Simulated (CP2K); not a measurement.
# IPEA1-xTB run of CH9BOSi2 (SMILES CBO[SiH2][SiH3]), part 2 of 2

CP2K 2026.2. Earlier steps stand in the parts before.

## Step 3: The doublet anion at the same level

File molecule.xyz:

```xyz
14

C     -1.518800     0.056500     1.375800
B     -0.241200    -0.762600     1.483700
O      1.034400    -0.153900     1.193400
Si     1.516900    -0.530900    -0.433500
Si     0.461200     0.903700    -1.835400
H     -1.322000     1.148500     1.034500
H     -2.045000     0.143500     2.355100
H     -2.205600    -0.352100     0.615100
H     -0.294000    -1.854500     1.924000
H      2.900000    -0.441100    -0.592500
H      1.024500    -1.915900    -0.748100
H      0.887900     2.285500    -1.445700
H     -1.050200     0.815700    -1.715200
H      0.839100     0.628600    -3.182600
```

File job.inp:

```
&GLOBAL
 PROJECT job
 RUN_TYPE ENERGY_FORCE
 PRINT_LEVEL MEDIUM
&END GLOBAL
&FORCE_EVAL
 METHOD Quickstep
 &DFT
  CHARGE -1
  MULTIPLICITY 2
  UNRESTRICTED_KOHN_SHAM T
  ! Quickstep
  &QS
   METHOD XTB
   EPS_DEFAULT 1.0E-10
   &XTB
    GFN_TYPE TBLITE
    &TBLITE
     METHOD IPEA1
    &END TBLITE
    CHECK_ATOMIC_CHARGES F
   &END XTB
  &END QS
  ! no periodic images
  &POISSON
   PERIODIC NONE
   POISSON_SOLVER ANALYTIC
  &END POISSON
  ! SCF settings
  &SCF
   SCF_GUESS ATOMIC
   EPS_SCF 1.0E-06
   MAX_SCF 150
   ADDED_MOS 8
   &DIAGONALIZATION
    ALGORITHM STANDARD
   &END DIAGONALIZATION
   &MIXING
    METHOD DIRECT_P_MIXING
    ALPHA 0.4
   &END MIXING
  &END SCF
  &PRINT
   &MOMENTS
    PERIODIC F
    REFERENCE COM
    MAX_MOMENT 1
   &END MOMENTS
   &MO ON
    ENERGIES T
    OCCUPATION_NUMBERS T
    NDIGITS 6
    &EACH
     QS_SCF 0
    &END EACH
    ADD_LAST NUMERIC
   &END MO
   &HIRSHFELD OFF
   &END HIRSHFELD
  &END PRINT
 &END DFT
 &SUBSYS
  ! box in angstrom
  &CELL
   ABC 15.1 14.2 15.5
   PERIODIC NONE
  &END CELL
  &TOPOLOGY
   COORD_FILE_NAME molecule.xyz
   COORD_FILE_FORMAT XYZ
   &CENTER_COORDINATES
   &END CENTER_COORDINATES
  &END TOPOLOGY
 &END SUBSYS
 &PRINT
  &FORCES ON
  &END FORCES
 &END PRINT
&END FORCE_EVAL
```

On the command line:

```console
OMP_NUM_THREADS=1 cp2k.psmp -i job.inp > job.out 2>&1
```

What it wrote:

```text
CP2K| version string:                                       CP2K version 2026.2
 CP2K| Input file name                                                   job.inp

 GLOBAL| Basis set file name                                           BASIS_SET
 GLOBAL| Potential file name                                           POTENTIAL
 GLOBAL| Coordinate file name                                       molecule.xyz
 GLOBAL| Method name                                                        CP2K
 GLOBAL| Project name                                                        job
 GLOBAL| Run type                                                   ENERGY_FORCE
 GLOBAL| FFT library                                                       FFTW3
 GLOBAL| Diagonalization library                                       ScaLAPACK
 GLOBAL| Global print level                                               MEDIUM
 GLOBAL| Total number of message passing processes                             1
 GLOBAL| Number of threads for this process                                    1
 GLOBAL| CPU model name                                                  UNKNOWN

 CELL| Volume [angstrom^3]:                                          3323.510000
 CELL| Vector a [angstrom]:      15.100     0.000     0.000   |a| =    15.100000
 CELL| Vector b [angstrom]:       0.000    14.200     0.000   |b| =    14.200000
 CELL| Vector c [angstrom]:       0.000     0.000    15.500   |c| =    15.500000
 CELL| Angle (b,c), alpha [degree]:                                    90.000000
 CELL| Angle (a,c), beta  [degree]:                                    90.000000
 CELL| Angle (a,b), gamma [degree]:                                    90.000000
 CELL| Numerically orthorhombic:                                             YES
 CELL| Periodicity                                                          NONE

 GENERATE|  Preliminary Number of Bonds generated:                             0
 GENERATE|  Achieved consistency in connectivity generation.

                  #####   #####        #     #   #     #       #
                 #     # #     #      #    ##### #     #   # #####  ####
                 #     # #           #       #   ###   #       #   #    #
                 #     #  #####     #        #   #  #  #   #   #   ######
                 #   # #       #   #         #   #   # #   #   #   #
                 #    #  #     #  #          #   #  #  # # #   #    #   #
                  #### #  #####  #           #   ###   ##  #   #     ###

                                   IPEA1-xTB
                                 Version 0.0

 xTB| Parameter file                                             xTB1_parameters
 xTB| Basis expansion STO-NG                                                   6
 xTB| Basis expansion STO-NG for Hydrogen                                      4
 xTB| Repulsive pair potential accuracy                               0.1000E-09
 xTB| Repulsive enhancement factor                                      0.000000
 xTB| Halogen interaction potential                                            T
 xTB| Halogen interaction potential cutoff radius                         20.000
 xTB| Nonbonded interactions                                                   F
 xTB| vdW potential type:                                              DFTD3(BJ)
 xTB| D3 Dispersion: Parameter                                         dftd3.dat
 xTB| Huckel constants ks kp kd                        1.850     2.250     2.000
 xTB| Huckel constants ksp k2sh                                  2.080     2.850
 xTB| Mataga-Nishimoto exponent                                            2.000
 xTB| Repulsion potential exponent                                         1.500
 xTB| Coordination number scaling kcn(s) kcn(p) kc     0.006    -0.003    -0.005
 xTB| Electronegativity scaling                                           -0.007
 xTB| Halogen potential scaling kxr kx2                          1.300     0.440
 xTB| SCC mixer:                                                       AUTO
 xTB| tblite accuracy:                                                 1.000E+00
 xTB| tblite SCC mixer damping:                                            0.400
 xTB| tblite SCC mixer iterations:                                           250
 xTB| tblite SCC mixer memory:                                               250
 xTB| tblite SCC mixer solver:                                         GVD
 xTB| tblite SCC mixer omega0:                                         1.000E-02
 xTB| tblite SCC mixer min weight:                                     1.000E+00
 xTB| tblite SCC mixer max weight:                                     1.000E+05
 xTB| tblite SCC mixer weight factor:                                  1.000E-02

 ATOMIC KIND INFORMATION

  1. Atomic kind: C                                     Number of atoms:       1

     Orbital Basis Set                                                 C _STO-9G

       Number of orbital shell sets:                                           3
       Number of orbital shells:                                               3
       Number of primitive Cartesian functions:                               21
       Number of Cartesian basis functions:                                    5
       Number of spherical basis functions:                                    5
       Norm type:                                                              3

     AE Potential information for                                         Carbon
       Gaussian exponent of the core charge distribution:               3.373250
       Electronic configuration (s p d ...):                       2   2   0   0

[... 139 lines left out ...]
  Step     Update method      Time    Convergence         Total energy    Change
[... 25 lines left out ...]
  *** SCF run converged in    23 steps ***

  Core Hamiltonian energy:                                    -18.18462312607160
  Repulsive potential energy:                                   0.20361021711950
  Electrostatic energy:                                         0.07579254495475
  Self-consistent dispersion energy:                            0.00000000000000
  Non-self consistent dispersion energy:                       -0.00531504795161
  Correction for halogen bonding:                               0.00000000000000
  Electronic entropic energy:                                  -0.00009904937300
  Fermi energy:                                                -0.13361784752676

  Total energy:                                               -17.91300507153006
  Total energy (extrapolated to T->0):                        -17.91295554684356

 MULLIKEN POPULATION ANALYSIS

 # Atom  Element  Kind  Atomic population (alpha,beta)   Net charge  Spin moment
      1   C          1           2.042252     2.044460    -0.086712    -0.002208
      2   B          2           1.557708     1.454069    -0.011777     0.103639
      3   O          3           3.226468     3.065013    -0.291481     0.161455
[... 10 lines of this table left out ...]
     14   H          5           0.566259     0.520935    -0.087194     0.045324
 # Total charge and spin        15.990835    15.009165    -1.000000

 TB_DIPOLE| Dipole type                                             non-periodic
 TB_DIPOLE| Ref. Point [Bohr]      14.51893975      13.08424913      15.17603092
 TB_DIPOLE| Moment [a.u.]          -0.51345448       0.00016926       0.35867897
 TB_DIPOLE| Moment [Debye]         -1.30507099       0.00043022       0.91167091
 TB_DIPOLE| Derivative [a.u.]       0.00000000       0.00000000       0.00000000

 MO| ALPHA EIGENVALUES AND OCCUPATION NUMBERS
 MO|
 MO|  Index      Eigenvalue [a.u.]        Eigenvalue [eV]             Occupation
 MO|      1              -0.849850             -23.125604               1.000000
 MO|      2              -0.670770             -18.252583               1.000000
 MO|      3              -0.571224             -15.543799               1.000000
[... 47 lines of this table left out ...]
 MO|     51              20.593098             560.366697               0.000000
 MO| Sum:                                                              15.990835
 MO| E(Fermi):           -0.133618 a.u.         -3.635927 eV

 MO| BETA EIGENVALUES AND OCCUPATION NUMBERS
 MO|
 MO|  Index      Eigenvalue [a.u.]        Eigenvalue [eV]             Occupation
 MO|      1              -0.839733             -22.850287               1.000000
 MO|      2              -0.669903             -18.228987               1.000000
 MO|      3              -0.565065             -15.376202               1.000000
[... 19 lines of this table left out ...]
 MO|     23              -0.008010              -0.217970               0.000000
 MO| Sum:                                                              15.009165
 MO| E(Fermi):           -0.133618 a.u.         -3.635927 eV

 ENERGY| Total FORCE_EVAL ( QS ) energy [hartree]            -17.913005071530062

 FORCES| Atomic forces [hartree/bohr]
 FORCES|   Atom     x               y               z               |f|
 FORCES|      1 -3.30120730E-02  7.21977888E-02 -1.35416827E-02   8.05338118E-02
 FORCES|      2  9.42523250E-02  1.55021821E-02  2.42577064E-02   9.85507724E-02
 FORCES|      3 -5.79098508E-02 -5.12675228E-02 -1.91094738E-02   7.96685741E-02
[... 11 lines of this table left out ...]
 FORCES| Sum     1.64798730E-16 -2.82759927E-16  2.61943245E-16
 FORCES| Total atomic force                                       4.19196924E-16

 MEMORY| Estimated peak process memory [MiB]                                 145

 -------------------------------------------------------------------------------
 ----                             MULTIGRID INFO                            ----
 -------------------------------------------------------------------------------
 total grid count     :          8190              cutoff [a.u.]            1.00

 -------------------------------------------------------------------------------
 -                                                                             -
 -                                T I M I N G                                  -
 -                                                                             -
 -------------------------------------------------------------------------------
 SUBROUTINE                       CALLS  ASD         SELF TIME        TOTAL TIME
                                MAXIMUM       AVERAGE  MAXIMUM  AVERAGE  MAXIMUM
 CP2K                                 1  1.0    0.004    0.004    0.187    0.187
 qs_forces                            1  2.0    0.000    0.000    0.168    0.168
 qs_energies                          1  3.0    0.000    0.000    0.153    0.153
 scf_env_do_scf                       1  4.0    0.000    0.000    0.142    0.142
 scf_env_do_scf_inner_loop           23  5.0    0.005    0.005    0.142    0.142
 qs_scf_new_mos                      23  6.0    0.001    0.001    0.120    0.120
 cp_dbcsr_plus_fm_fm_t               50  7.9    0.001    0.001    0.060    0.060
 calculate_dm_sparse                 48  7.0    0.000    0.000    0.059    0.059
 dbcsr_multiply_generic              50  8.9    0.003    0.003    0.045    0.045
 eigensolver                         47  7.0    0.003    0.003    0.029    0.029
 copy_dbcsr_to_fm                    92  7.5    0.001    0.001    0.024    0.024
 cp_fm_syevd                         47  8.0    0.022    0.022    0.022    0.022
 dbcsr_complete_redistribute        191  9.2    0.014    0.014    0.022    0.022
 make_m2s                           100  9.9    0.001    0.001    0.021    0.021
 qs_diis_b_step                      22  7.0    0.001    0.001    0.020    0.020
 -------------------------------------------------------------------------------

 -------------------------------------------------------------------------------
```

It took 0.61 s on 1 thread of Arm Neoverse N1, shared host; peak memory 0.14 GiB.

## Step 4: What came out

What follows sums up all 2 parts.

At IPEA1-xTB:

```
                                                   quantity         value
                             singlet CH9BOSi2: total energy  -17.70130 Eh
singlet CH9BOSi2: dipole moment (from atomic charges alone)        1.07 D
                              singlet CH9BOSi2: HOMO energy     -11.51 eV
                              singlet CH9BOSi2: LUMO energy      -7.83 eV
                            singlet CH9BOSi2: HOMO–LUMO gap       3.68 eV
                 singlet CH9BOSi2: largest force on an atom    3.987 eV/Å
                                doublet anion: total energy  -17.91301 Eh
          doublet anion: HOMO energy (highest over α and β)      -3.76 eV
           doublet anion: LUMO energy (lowest over α and β)      -3.51 eV
                    doublet anion: largest force on an atom    5.068 eV/Å
          vertical electron affinity (to the doublet anion)      5.761 eV
```

In words: At fixed nuclei the extra electron is bound by 5.76 eV (133 kcal/mol). The largest force (singlet CH9BOSi2) is 3.99 eV/Å: the shape isn't a stationary point for this species at this level. A minimal valence basis can't be trusted even for the sign of an electron affinity. xTB total energies overstate such differences by several eV unless an empirical shift is taken off; none is applied here. The dipole (singlet CH9BOSi2) comes from point charges on the atoms alone, without atomic dipoles, so it is partial.
